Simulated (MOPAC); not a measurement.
# GeH2F (SMILES [F][GeH2]): PM6-D3H4

What is the vertical ionisation energy of GeH2F at PM6-D3H4? 

Program for the calculation: MOPAC 23.2.5.

7 further runs of the same task are left out: 7 set aside as unsound or not needed.

## 1. The structure to begin with

GeH2F has 4 atoms, charge 0, and is taken as a doublet. SMILES: `[F][GeH2]`. Geometry: optimised at PM6-D3H4.

Bond lengths: F1–Ge2 1.754 Å, Ge2–H3 1.483 Å, Ge2–H4 1.483 Å. Angles: F1–Ge2–H3 110.0°, F1–Ge2–H4 110.0°, H3–Ge2–H4 136.7°.

## 2. The harmonic vibrations at PM6-D3H4

Contents of input.mop:

```
PM6-D3H4 UHF FORCE DOUBLET THERMO(200,600,200) AUX(PRECISION=6) THREADS=1
frequencies of FGeH2

F      0.181970 1    -0.614847 1     1.449127 1
Ge     0.222124 1    -0.142115 1    -0.239157 1
H     -0.848500 1    -0.843763 1    -0.987660 1
H      1.015799 1     1.100162 1    -0.399970 1
```

Run with:

```console
$ mopac input.mop
```

input.out, cut to the lines that bear on the results:

```text
MOPAC v23.2.5
PM6-D3H4 CALCULATION RESULTS
[...]
           Empirical Formula: H2 F Ge  =     4 atoms
      MOLECULAR POINT GROUP   :   Cs
[...]
 DIPOLE           X         Y         Z       TOTAL
 POINT-CHG.     3.637     0.027     0.180     3.642
 HYBRID        -0.624     0.039     0.264     0.678
 SUM            3.014     0.065     0.444     3.047
          GRADIENT NORM =   0.05492
[...]
          ZERO POINT ENERGY       9.937 KCAL/MOL
[...]
 FREQUENCY           198.44         Ge2 -- H 4         +48.8% ( 54.0%)      0.1%
[...]
 FREQUENCY           545.07         Ge2 -- H 3         +49.1% ( 80.5%)      5.3%
[...]
 FREQUENCY           632.95         F 1 -- Ge2         +75.7% ( 95.2%)    100.0%
[...]
 FREQUENCY           769.09         Ge2 -- H 4         +41.6% ( 53.4%)      0.1%
[...]
 FREQUENCY          2372.28         Ge2 -- H 4         +50.0% ( 71.9%)     99.8%
[...]
 FREQUENCY          2433.07         Ge2 -- H 3         +50.0% ( 69.5%)     99.7%
[...]
   TEMP. (K)   PARTITION FUNCTION   H.O.F.    ENTHALPY  HEAT CAPACITY ENTROPY
                                   KCAL/MOL   CAL/MOLE    CAL/K/MOL  CAL/K/MOL
 298.00  VIB.     0.1880D+01                   618.4795     4.6612     3.3304
         ROT.     0.7505D+04                   888.2803     2.9808    20.7133
         INT.     0.1411D+05                  1506.7598     7.6420    24.0436
         TRA.     0.8755D+27                  1480.4672     4.9680    39.5188
         TOT.                      -29.374    2987.2269    12.6100    63.5624
 200.00  VIB.     0.1362D+01                   238.5643     2.9975     1.8066
         ROT.     0.4126D+04                   596.1613     2.9808    19.5246
[...]
           FORCE CONSTANT IN CARTESIAN COORDINATES (Millidynes/A)
    ATOM   CHEMICAL       X               Y               Z
   NUMBER   SYMBOL  FORCE CONSTANT  FORCE CONSTANT  FORCE CONSTANT
      1       F        3.933641        0.223729        0.010984
      2      Ge        4.461807        5.564566        0.273501
      3       H        0.628728        2.997007        0.014388
      4       H        0.628592        2.774502        0.237029
[...]
 * JOB ENDED NORMALLY *
[...]
```

Run time: 0.06 s. Hardware: 1 thread of Arm Neoverse N1, shared host.

## 3. The singlet cation: a single-point energy at PM6-D3H4

Contents of calc.mop:

```
PM6-D3H4 1SCF CHARGE=1 DISP AUX(PRECISION=6) T=10M THREADS=1
PM6-D3H4 energy

F      0.181970 1    -0.614847 1     1.449127 1
Ge     0.222124 1    -0.142115 1    -0.239157 1
H     -0.848500 1    -0.843763 1    -0.987660 1
H      1.015799 1     1.100162 1    -0.399970 1
```

Run with:

```console
$ mopac calc.mop
```

calc.out, cut to the lines that bear on the results:

```text
MOPAC v23.2.5
PM6-D3H4 CALCULATION RESULTS
[...]
           Empirical Formula: H2 F Ge  =     4 atoms
      MOLECULAR POINT GROUP   :   Cs
[...]
     SCF FIELD WAS ACHIEVED
[...]
                              SUM =        145.23691 KCAL/MOL = FINAL HEAT OF FORMATION
          TOTAL ENERGY            =       -570.23727 EV
          ELECTRONIC ENERGY       =       -884.45640 EV
          CORE-CORE REPULSION     =        314.21913 EV
          COSMO AREA              =         85.06 SQUARE ANGSTROMS
          COSMO VOLUME            =         70.92 CUBIC ANGSTROMS
          IONIZATION POTENTIAL    =         18.253654 EV
          HOMO LUMO ENERGIES (EV) =        -18.254 -7.452
          NO. OF FILLED LEVELS    =          6
          MOLECULAR WEIGHT        =         93.6042         POINT GROUP:  Cs
[...]
                             CARTESIAN COORDINATES
   1    F        0.181970000    -0.614847000     1.449127000
   2   Ge        0.222124000    -0.142115000    -0.239157000
   3    H       -0.848500000    -0.843763000    -0.987660000
   4    H        1.015799000     1.100162000    -0.399970000
           Empirical Formula: H2 F Ge  =     4 atoms
      MOLECULAR POINT GROUP   :   Cs
[...]
              NET ATOMIC CHARGES AND DIPOLE CONTRIBUTIONS
  ATOM NO.   TYPE          CHARGE      No. of ELECS.   s-Pop       p-Pop
    1          F          -0.419106        7.4191     1.96578     5.45333
    2         Ge           1.364531        2.6355     1.24114     1.39433
    3          H           0.027273        0.9727     0.97273
    4          H           0.027302        0.9727     0.97270
 DIPOLE           X         Y         Z       TOTAL
 POINT-CHG.     0.098     1.456    -5.117     5.321
 HYBRID         0.193    -0.333     0.488     0.621
 SUM            0.291     1.123    -4.629     4.772
[...]
 * JOB ENDED NORMALLY *
[...]
```

Run time: 0.04 s. Hardware: 1 thread of Arm Neoverse N1, shared host.

## 4. Summary of results

Level: PM6-D3H4.

| quantity | value |
| --- | --- |
| run 2, PM6-D3H4: heat of formation | -29.4 kcal/mol |
| run 2, PM6-D3H4: lowest harmonic wavenumber | 198 cm⁻¹ |
| run 2, PM6-D3H4: highest harmonic wavenumber | 2433 cm⁻¹ |
| run 2, PM6-D3H4: zero-point energy | 41.6 kJ/mol |
| singlet cation: total energy | -20.95583 Eh |
| singlet cation: HOMO energy | -18.25 eV |
| singlet cation: LUMO energy | -7.45 eV |
| singlet cation: HOMO–LUMO gap | 10.80 eV |
| singlet cation: dispersion energy | -0.81 kJ/mol |
| singlet cation: heat of formation | 145.2 kcal/mol |
| vertical ionisation energy (to the singlet cation) | 7.572 eV |

What this shows: The vertical ionisation energy comes to 7.57 eV (175 kcal/mol). Only the singlet of the ionised species was computed; a triplet could lie lower. All 6 modes (run 2, PM6-D3H4) are real, so the shape is a minimum at this level.
